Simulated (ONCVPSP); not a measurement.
**An ONCV potential for platinum, from input to tests**

Task: generate the file, and judge it by its errors in other configurations, its logarithmic derivatives, its ghosts and its cutoff.

The numbers are computed with ONCVPSP 4.0.1 (PBE, scalar-relativistic, spin-unpolarised reference atom).

**1. The atom and the settings**

The settings as typed:

| Property | Result |
| --- | --- |
| element | platinum (Pt, Z = 78) |
| type | optimised norm-conserving Vanderbilt (ONCV) |
| frozen core | [Kr] 4d10 |
| valence charge | 32 |
| reference configuration | 4f14 5s2 5p6 5d9 6s1 |
| partial waves | 5s+6s: rc 1.80 bohr, ncon 4, nbas 7, qcut 8.9 1/bohr, 2 projectors; 5p: rc 1.35 bohr, ncon 4, nbas 8, qcut 11.5 1/bohr, 2 projectors, debl 1.5 Ha; 5d: rc 2.15 bohr, ncon 3, nbas 8, qcut 6.9 1/bohr, 3 projectors, debl 1.9 Ha; 4f: rc 1.00 bohr, ncon 4, nbas 8, qcut 17.9 1/bohr, local |
| local potential | the f channel |
| core correction | Teter function, fcfact 4.5, rcfact 1.4 |

An earlier all-electron run gives the scale for the radii.

All-electron outer shells of the reference configuration (PBE, scalar-relativistic, ld1.x):

```json
{"shell": "4d", "level (eV)": "-306.83", "outermost node (bohr)": "0.20", "outermost maximum (bohr)": "0.42"}
{"shell": "5s", "level (eV)": "-101.82", "outermost node (bohr)": "0.49", "outermost maximum (bohr)": "0.87"}
{"shell": "4f", "level (eV)": "-70.08", "outermost node (bohr)": "–", "outermost maximum (bohr)": "0.38"}
{"shell": "5p", "level (eV)": "-56.02", "outermost node (bohr)": "0.53", "outermost maximum (bohr)": "0.98"}
{"shell": "5d", "level (eV)": "-6.14", "outermost node (bohr)": "0.57", "outermost maximum (bohr)": "1.26"}
{"shell": "6s", "level (eV)": "-5.66", "outermost node (bohr)": "1.14", "outermost maximum (bohr)": "2.38"}
{"shell": "6p", "level (eV)": "-0.84", "outermost node (bohr)": "1.36", "outermost maximum (bohr)": "3.69"}
```

**2. Generation**

File Pt.dat:

```
# ATOM AND REFERENCE CONFIGURATION
# atsym  z   nc   nv     iexc    psfile
  Pt 78.00    9    5        4      upf
#
#   n    l    f
    1    0    2.00
    2    0    2.00
    2    1    6.00
    3    0    2.00
    3    1    6.00
    3    2   10.00
    4    0    2.00
    4    1    6.00
    4    2   10.00
    4    3   14.00
    5    0    2.00
    5    1    6.00
    5    2    9.00
    6    0    1.00
#
# PSEUDOPOTENTIAL AND OPTIMIZATION
# lmax
    3
#
#   l,   rc,      ep,       ncon, nbas, qcut
    0    1.80    0.00    4    7    8.90
    1    1.35    0.00    4    8   11.50
    2    2.15    0.00    3    8    6.90
    3    1.00    0.00    4    8   17.90
#
# LOCAL POTENTIAL
# lloc, lpopt,  rc(5),   dvloc0
    3    5    1.00    0.00
#
# VANDERBILT-KLEINMAN-BYLANDER PROJECTORs
# l, nproj, debl
    0    2    2.80
    1    2    1.50
    2    3    1.90
    3    0    1.20
#
# MODEL CORE CHARGE
# icmod, fcfact, rcfact
    3    4.50    1.40
#
# LOG DERIVATIVE ANALYSIS
# epsh1, epsh2, depsh
   -5.00    5.00    0.04
#
# OUTPUT GRID
# rlmax, drl
    6.00    0.01
#
# TEST CONFIGURATIONS
# ncnf
    4
# nvcnf
#   n    l    f
    5
    4    3   14.00
    5    0    2.00
    5    1    6.00
    5    2    9.00
    6    0    0.00
#
    5
    4    3   14.00
    5    0    2.00
    5    1    6.00
    5    2    8.00
    6    0    0.00
#
    5
    4    3   14.00
    5    0    2.00
    5    1    6.00
    5    2    7.00
    6    0    0.00
#
    5
    4    3   14.00
    5    0    2.00
    5    1    6.00
    5    2    8.00
    6    0    2.00
#
```

The run is started by

```console
$ oncvpsp.x < Pt.dat > Pt.out
```

What the program wrote to Pt.out (without the consistency checks and plot data):

```text
ONCVPSP  (Optimized Norm-Conservinng Vanderbilt PSeudopotential)
scalar-relativistic version 4.0.1

#   n    l    f        energy (Ha)
    1    0    2.00    -2.8825898E+03
    2    0    2.00    -5.0638549E+02
    2    1    6.00    -4.3878888E+02
    3    0    2.00    -1.1894639E+02
    3    1    6.00    -9.9265241E+01
    3    2   10.00    -7.7944108E+01
    4    0    2.00    -2.5560096E+01
    4    1    6.00    -1.9107263E+01
    4    2   10.00    -1.1275922E+01
    4    3   14.00    -2.5752918E+00
    5    0    2.00    -3.7417935E+00
    5    1    6.00    -2.0586542E+00
    5    2    9.00    -2.2568882E-01
    6    0    1.00    -2.0797764E-01

Reference configufation results
  iterations    29
  all-electron total energy (Ha)   -1.84135155D+04

Begin loop to  construct optimized pseudo wave functions
and semi-local pseudopoentials for all angular momenta

Calculating optimized projector #   1

 for l=   0

    Fraction of norm inside rc  0.987547
    Optimizing pswf for qcut=   8.89 a_B^-1,  ecut=  39.53 Ha
    Residual kinetic energy error=  3.32D-08 Ha

    Energy error per electron        Cutoff
         Ha          eV             Ha
         0.01000     0.27211       17.12
         0.00100     0.02721       23.11
         0.00010     0.00272       28.00
         0.00001     0.00027       32.00

Calculating optimized projector #   2

 for l=   0

    Fraction of norm inside rc  0.121202
    Optimizing pswf for qcut=   8.89 a_B^-1,  ecut=  39.53 Ha
    Residual kinetic energy error=  2.89D-08 Ha

    Energy error per electron        Cutoff
         Ha          eV             Ha
         0.01000     0.27211       13.83
         0.00100     0.02721       21.60
         0.00010     0.00272       27.24
         0.00001     0.00027       31.67

WARNING wellstate: negative energy specified for n= 6 l=  1
WARNING scattering state with energy  0.25000000
WARNING will be used for the first projector

   Wellstate for l =  1  n =  6
     eigenvalue =   0.2500
     asymptotic potential =   0.7500
     half-point radius =  3.6637

Calculating optimized projector #   1

 for l=   1

    Fraction of norm inside rc  0.773923
    Optimizing pswf for qcut=  11.51 a_B^-1,  ecut=  66.24 Ha
    Residual kinetic energy error=  7.01D-08 Ha

    Energy error per electron        Cutoff
         Ha          eV             Ha
         0.01000     0.27211       32.63
         0.00100     0.02721       42.05
         0.00010     0.00272       49.65
         0.00001     0.00027       55.55

Calculating optimized projector #   2

 for l=   1

    Fraction of norm inside rc  0.057761
    Optimizing pswf for qcut=  11.51 a_B^-1,  ecut=  66.24 Ha
    Residual kinetic energy error=  1.79D-08 Ha

    Energy error per electron        Cutoff
         Ha          eV             Ha
         0.01000     0.27211       24.62
         0.00100     0.02721       37.01
         0.00010     0.00272       45.81
         0.00001     0.00027       52.92

   Wellstate for l =  2  n =  7
     eigenvalue =   1.6743
     asymptotic potential =   2.1743
     half-point radius =  4.3905

   Wellstate for l =  2  n =  8
     eigenvalue =   3.5743
     asymptotic potential =   4.0743
     half-point radius =  4.0473

Calculating optimized projector #   1

 for l=   2

    Fraction of norm inside rc  0.778257
    Optimizing pswf for qcut=   6.89 a_B^-1,  ecut=  23.75 Ha
    Residual kinetic energy error=  5.69D-07 Ha

    Energy error per electron        Cutoff
         Ha          eV             Ha
         0.01000     0.27211       13.11
         0.00100     0.02721       16.41
         0.00010     0.00272       19.12
         0.00001     0.00027       21.44

Calculating optimized projector #   2

 for l=   2

    Fraction of norm inside rc  0.131328
    Optimizing pswf for qcut=   6.89 a_B^-1,  ecut=  23.75 Ha
    Residual kinetic energy error=  1.81D-06 Ha

    Energy error per electron        Cutoff
         Ha          eV             Ha
         0.01000     0.27211       13.12
         0.00100     0.02721       16.78
         0.00010     0.00272       19.74
         0.00001     0.00027       22.30

Calculating optimized projector #   3

 for l=   2

    Fraction of norm inside rc  0.155926
    Optimizing pswf for qcut=   6.89 a_B^-1,  ecut=  23.75 Ha
    Residual kinetic energy error=  9.03D-06 Ha

    Energy error per electron        Cutoff
         Ha          eV             Ha
         0.01000     0.27211       15.11
         0.00100     0.02721       18.66
         0.00010     0.00272       21.45
         0.00001     0.00027       23.76

Calculating optimized projector #   1

 for l=   3

    Fraction of norm inside rc  0.956185
    Optimizing pswf for qcut=  17.92 a_B^-1,  ecut= 160.53 Ha
    Residual kinetic energy error=  1.25D-05 Ha

    Energy error per electron        Cutoff
         Ha          eV             Ha
         0.01000     0.27211      125.33
         0.00100     0.02721      139.46
         0.00010     0.00272      150.36
         0.00001     0.00027      170.01

Construct Vanderbilt / Kleinmman-Bylander projectors

B matrix Hermiticity error, ll=   0
   1   2    5.7534E-04

  Orthonormal projector coefficients  4.3412E+01  2.2227E+00

B matrix Hermiticity error, ll=   1
   1   2    3.7238E-04

  Orthonormal projector coefficients  3.6838E+01 -1.8722E+01

B matrix Hermiticity error, ll=   2
   1   2   -1.9572E-04
   1   3    3.3259E-04
   2   3    1.4156E-04

  Orthonormal projector coefficients  2.9475E+01 -3.2045E+00 -2.7789E-01

Model core correction analysis
  based on d2Exc/dn_idn_j

d2excae - all-electron derivatives

   -2.952118D-02   -1.118345D-02   -7.576002D-03   -2.796812D-03
   -7.811518D-04
   -1.118334D-02   -2.978615D-02   -2.551563D-02   -1.202580D-02
   -1.488350D-03
   -7.575946D-03   -2.551568D-02   -2.492211D-02   -1.505539D-02
   -2.178166D-03
   -2.796806D-03   -1.202587D-02   -1.505544D-02   -1.688219D-02
   -1.043470D-02
   -7.811501D-04   -1.488298D-03   -2.177929D-03   -1.043361D-02
   -2.464985D-02

d2excps - pseudofunction derivatives with no core correction

   -5.161395D-02   -2.145625D-02   -1.009598D-02   -2.944002D-03
   -1.522041D-03
   -2.145648D-02   -2.589996D-02   -2.408941D-02   -1.135416D-02
   -1.344430D-03
   -1.009594D-02   -2.408934D-02   -2.642423D-02   -1.552120D-02
   -2.084711D-03
   -2.944005D-03   -1.135419D-02   -1.552125D-02   -1.730567D-02
   -1.044192D-02
   -1.522059D-03   -1.344390D-03   -2.084475D-03   -1.044085D-02
   -2.462006D-02

rms 2nd derivative error    5.425874E-03

rmatch, rhocmatch    0.5089  156.4728

Teter function model core charge with specified parameters

d2excps - pseudofunction derivatives with core correction

   -3.364078D-02   -1.569087D-02   -8.721897D-03   -2.676055D-03
   -1.047598D-03
   -1.569084D-02   -2.355536D-02   -2.294435D-02   -1.112060D-02
   -1.164791D-03
   -8.721842D-03   -2.294427D-02   -2.573837D-02   -1.539284D-02
   -2.001890D-03
   -2.676051D-03   -1.112061D-02   -1.539287D-02   -1.729342D-02
   -1.042318D-02
   -1.047600D-03   -1.164730D-03   -2.001652D-03   -1.042210D-02
   -2.460623D-02

rms 2nd derivative error    2.148719E-03

Pseudoatom total energy -510.702461

Diagnostic tests using Vanderbilt-Kleinman-Bylander pseudopotentials
  1 or more projectors used as specified by nproj input data

   l    rcore       rmatch      e in        delta e   norm test  slope test

   0   1.8090016   1.8639268  -3.7417935   0.0000080   1.0002983   1.0002700
   0   1.8090016   1.8639268  -0.2079776   0.0000022   1.0000317   1.0000202

   1   1.3574876   1.3987039  -2.0586542  -0.0000896   1.0001788   1.0001679
   1   1.3574876   1.3987039   0.2500000  -0.0001923   1.0006622   1.0006622

   2   2.1516934   2.2170235  -0.2256888  -0.0000126   1.0000866   1.0000687
   2   2.1516934   2.2170235   1.6743112   0.0000051   1.0002562   1.0002562
   2   2.1516934   2.2170235   3.5743112   0.0000080   1.0002761   1.0002761

   3   1.0005501   1.0309290  -2.5752918  -0.0000139   0.9999798   1.0000278

 Testing for bound ghosts
   n   l    E NL Schr. Eq   E Basis Diag.   E Cutoff

       0                      -26.170723     58.62  WARNING - GHOST(-)
   1   0       -3.741786       -3.715446     58.62
   2   0       -0.207975       -0.181208     58.62

       1                      -11.819711    164.51  WARNING - GHOST(-)
   2   1       -2.058744       -2.057873    164.51

   3   2       -0.225701       -0.222565     95.83

 Testing for highly-localized positive-energy ghosts
       l    <radius>/rc     E Basis Diag.   E Cutoff

       2        0.289748        6.903657     95.83  WARNING - GHOST(+)

Test configuration 0

   n   l     f        eae           eps        diff
   1   0  2.0000-2882.58977367
   2   0  2.0000 -506.38549181
   2   1  6.0000 -438.78887724
   3   0  2.0000 -118.94638657
   3   1  6.0000  -99.26524108
   3   2 10.0000  -77.94410828
   4   0  2.0000  -25.56009571
   4   1  6.0000  -19.10726267
   4   2 10.0000  -11.27592159
   4   3 14.0000   -2.57529182   -2.57530569   -1.39D-05
   5   0  2.0000   -3.74179352   -3.74178552    8.00D-06
   5   1  6.0000   -2.05865417   -2.05874378   -8.96D-05
   5   2  9.0000   -0.22568882   -0.22570144   -1.26D-05
   6   0  1.0000   -0.20797764   -0.20797547    2.18D-06

    Total energies and differences
      AE_ref= -1.84135155D+04  AE_tst= -1.84135155D+04  dif=  0.00D+00
      PS_ref= -5.10702461D+02  PS_tst= -5.10702461D+02  dif= -3.98D-12
      PSP excitation error=  3.98D-12

Test configuration 1

   n   l     f        eae           eps        diff
   1   0  2.0000-2882.89240984
   2   0  2.0000 -506.68531004
   2   1  6.0000 -439.08875233
   3   0  2.0000 -119.24688898
   3   1  6.0000  -99.56574982
   3   2 10.0000  -78.24436605
   4   0  2.0000  -25.86106209
   4   1  6.0000  -19.40820667
   4   2 10.0000  -11.57675623
   4   3 14.0000   -2.87621042   -2.88118259   -4.97D-03
   5   0  2.0000   -4.04436786   -4.04617004   -1.80D-03
   5   1  6.0000   -2.36315234   -2.36362902   -4.77D-04
   5   2  9.0000   -0.52566799   -0.52576101   -9.30D-05

    Total energies and differences
      AE_ref= -1.84135155D+04  AE_tst= -1.84131776D+04  dif=  3.38D-01
      PS_ref= -5.10702461D+02  PS_tst= -5.10364402D+02  dif=  3.38D-01
      PSP excitation error= -1.74D-04

Test configuration 2

   n   l     f        eae           eps        diff
   1   0  2.0000-2883.36447650
   2   0  2.0000 -507.15873813
   2   1  6.0000 -439.56215014
   3   0  2.0000 -119.71931376
   3   1  6.0000 -100.03816843
   3   2 10.0000  -78.71701409
   4   0  2.0000  -26.33295258
   4   1  6.0000  -19.88008133
   4   2 10.0000  -12.04865177
   4   3 14.0000   -3.34775115   -3.35052292   -2.77D-03
   5   0  2.0000   -4.51160619   -4.51266763   -1.06D-03
   5   1  6.0000   -2.82397749   -2.82423253   -2.55D-04
   5   2  8.0000   -0.95099938   -0.95088561    1.14D-04

    Total energies and differences
      AE_ref= -1.84135155D+04  AE_tst= -1.84124439D+04  dif=  1.07D+00
      PS_ref= -5.10702461D+02  PS_tst= -5.09630552D+02  dif=  1.07D+00
      PSP excitation error= -2.85D-04

Test configuration 3

   n   l     f        eae           eps        diff
   1   0  2.0000-2883.90083496
   2   0  2.0000 -507.69692379
   2   1  6.0000 -440.10034570
   3   0  2.0000 -120.25504433
   3   1  6.0000 -100.57389057
   3   2 10.0000  -79.25320425
   4   0  2.0000  -26.86717748
   4   1  6.0000  -20.41421329
   4   2 10.0000  -12.58272502
   4   3 14.0000   -3.88099001   -3.87976194    1.23D-03
   5   0  2.0000   -5.03602414   -5.03586957    1.55D-04
   5   1  6.0000   -3.33861310   -3.33819927    4.14D-04
   5   2  7.0000   -1.42458938   -1.42374247    8.47D-04

    Total energies and differences
      AE_ref= -1.84135155D+04  AE_tst= -1.84112599D+04  dif=  2.26D+00
      PS_ref= -5.10702461D+02  PS_tst= -5.08446783D+02  dif=  2.26D+00
      PSP excitation error= -1.02D-04

Test configuration 4

   n   l     f        eae           eps        diff
   1   0  2.0000-2882.69186374
   2   0  2.0000 -506.49189734
   2   1  6.0000 -438.89517576
   3   0  2.0000 -119.05169226
   3   1  6.0000  -99.37053519
   3   2 10.0000  -78.04980135
   4   0  2.0000  -25.66477311
   4   1  6.0000  -19.21198244
   4   2 10.0000  -11.38081684
   4   3 14.0000   -2.67996835   -2.67279545    7.17D-03
   5   0  2.0000   -3.84261243   -3.83992653    2.69D-03
   5   1  6.0000   -2.15330503   -2.15283908    4.66D-04
   5   2  8.0000   -0.29566332   -0.29553319    1.30D-04
   6   0  2.0000   -0.23894973   -0.23891838    3.14D-05

    Total energies and differences
      AE_ref= -1.84135155D+04  AE_tst= -1.84134786D+04  dif=  3.69D-02
      PS_ref= -5.10702461D+02  PS_tst= -5.10665711D+02  dif=  3.67D-02
      PSP excitation error=  1.70D-04
```

It took 6.2 s on 1 thread, shared host.

The projector energies used in the p channel were -2.059, 0.250 Ha; the program set a typed value aside.

All-electron and pseudo partial waves u(r) = r·R(r), from the program's wave files:

```csv
r (bohr),5p AE,5p PS
0.108,0.3147,0.0090
0.215,-0.0088,0.0461
0.322,-0.5730,0.1342
0.430,-0.4302,0.2898
0.538,0.0601,0.5018
0.645,0.5390,0.7297
0.752,0.8765,0.9273
0.860,1.0602,1.0593
0.968,1.1173,1.1092
1.075,1.0891,1.0851
1.182,1.0104,1.0095
1.290,0.9056,0.9054
1.398,0.7924,0.7922
1.505,0.6823,0.6822
1.612,0.5802,0.5800
1.720,0.4877,0.4876
1.828,0.4069,0.4068
1.935,0.3381,0.3380
2.042,0.2796,0.2795
2.150,0.2299,0.2299
2.258,0.1885,0.1885
2.365,0.1545,0.1545
2.472,0.1263,0.1263
2.580,0.1029,0.1029
2.688,0.0837,0.0837
2.795,0.0682,0.0681
```

Densities times 4π (e/bohr³); a dash where the program caps the true core:

```csv
r (bohr),pseudo valence,true core,model core
0.108,5.449,–,654.6
0.322,105.7,474.4,364.3
0.538,139.6,121.1,103.2
0.752,38.84,13.69,12.06
0.968,19,1.275,0.2017
1.182,10.81,0.1203,0.01482
1.398,5.797,0.01138,0.0001734
1.612,3.095,0.001135,0.0005366
1.828,1.696,0.0001136,2.177e-05
2.042,0.9883,1.192e-05,2.296e-05
2.258,0.6025,1.288e-06,0
2.472,0.3816,1e-07,0
2.688,0.2467,0,0
```

**3. Transferability, from the output's test configurations**

Energies count from the reference configuration 4f14 5s2 5p6 5d9 6s1; the error is all-electron less pseudo.

| valence configuration | charge | ΔE all-electron (eV) | error AE − PS (meV) |
| --- | --- | --- | --- |
| 4f14 5s2 5p6 5d9 6s0 | +1 | 9.194 | -4.7 |
| 4f14 5s2 5p6 5d8 6s0 | +2 | 29.160 | -7.8 |
| 4f14 5s2 5p6 5d7 6s0 | +3 | 61.377 | -2.8 |
| 4f14 5s2 5p6 5d8 6s2 | 0 | 1.005 | +4.6 |

**4. Logarithmic derivatives**

Taken from the files of the generation run. The phase is arctan(r·R′/R) of the radial function R, unwrapped, with energies in Ha. A pole is an energy at which the radial function vanishes at the test radius. The pseudo phase is shifted by a multiple of π to meet the all-electron one at the reference energy. Levels narrower than the energy grid can be missing from the poles. The last column is the largest difference on the grid between −0.5 and +0.5 Ha.

| channel | radius (bohr) | reference (Ha) | poles AE | poles PS | window around the reference with phases within 0.05 rad (Ha) | largest difference near zero (rad) |
| --- | --- | --- | --- | --- | --- | --- |
| s | 1.83 | -0.21 | -3.61, 4.20 | -3.61, 4.12 | the whole range | 0.000 |
| p | 1.37 | -2.06 | -0.13 | -0.13 | the whole range | 0.000 |
| d | 2.18 | -0.23 | 0.23 | 0.23 | the whole range | 0.000 |
| f | 1.01 | -2.58 | -1.97 | -1.88 | -3.0 to -1.3 | 0.129 |

Phases (rad) along the scan:

```csv
E (Ha),f AE,f PS,d AE,d PS
-4.96,1.004,1.095,1.398,1.398
-4.48,0.891,1.006,1.387,1.387
-4.00,0.673,0.832,1.374,1.374
-3.52,0.156,0.372,1.357,1.357
-3.04,-0.757,-0.690,1.335,1.335
-2.56,-1.302,-1.302,1.306,1.306
-2.08,-1.535,-1.520,1.262,1.262
-1.60,-1.662,-1.626,1.186,1.186
-1.12,-1.747,-1.691,1.014,1.014
-0.64,-1.815,-1.737,0.244,0.244
-0.16,-1.875,-1.773,-1.277,-1.277
0.32,-1.933,-1.804,-1.611,-1.611
0.80,-1.995,-1.832,-1.783,-1.783
1.28,-2.064,-1.859,-1.998,-1.998
1.76,-2.146,-1.886,-2.545,-2.545
2.24,-2.246,-1.913,-3.768,-3.768
2.72,-2.373,-1.942,-4.302,-4.302
3.20,-2.537,-1.973,-4.485,-4.485
3.68,-2.748,-2.007,-4.576,-4.576
4.16,-3.007,-2.045,-4.634,-4.634
4.64,-3.292,-2.089,-4.676,-4.676
```

**5. Convergence and ghost test**

Read off the output, the cutoffs (Ha) at which the residual kinetic energy of the hardest occupied pseudo-wave falls to 1 and 0.1 mHa per electron: 139 Ha and 150 Ha.

The program's own ghost test: GHOST(-) flagged for s at -712.1 eV, p at -321.6 eV; GHOST(+) flagged for d at 187.9 eV.

Cutoff (Ha) at which the first wave of each channel reaches a given error (Ha per electron):

```
  error     s     p     d      f
1.0e-02  17.1  32.6  13.1  125.3
3.2e-03  20.4  37.8  14.9  132.9
1.0e-03  23.1  42.1  16.4  139.5
3.2e-04  25.7  46.0  18.0  145.4
1.0e-04  28.0  49.7  19.1  150.4
3.2e-05  29.9  52.7  20.3  156.1
1.0e-05  32.0  55.5  21.4  170.0
```

**6. Results**

| quantity | value |
| --- | --- |
| cutoffs for 1 and 0.1 mHa per electron, occupied waves | 139 Ha and 150 Ha |
| bound ghosts | s at -712.14 eV, p at -321.63 eV |
| GHOST(+) flags | d at 188 eV |
| largest test error (AE − PS) | -7.8 meV, for 4f14 5s2 5p6 5d8 6s0 |
| largest phase difference near zero energy, channels read | 0.129 rad |
| rms error of d²Exc/dn², without and with the model core | 5.43 and 2.15 mHa |
| projector energies reset by the program | p: -2.059, 0.250 Ha |

What this shows: It has a bound ghost (s, p), a state that the atom doesn't have, and that rules the file out. Close by lies the frozen 4s level (-695.5 eV). By total energies transferability is good: the largest error is 7.8 meV on 29.2 eV, for 4f14 5s2 5p6 5d8 6s0. Atomic tests can pass in spite of a ghost, since they solve only for the levels asked. By its cutoff, 139 Ha for the looser tolerance, it is very hard. At the looser tolerance the 4f wave is the slowest; 5p needs 42 Ha. Near zero energy the largest phase difference among the channels read is 0.13 rad, in the f channel. The program also flags highly localised states, GHOST(+) (d).
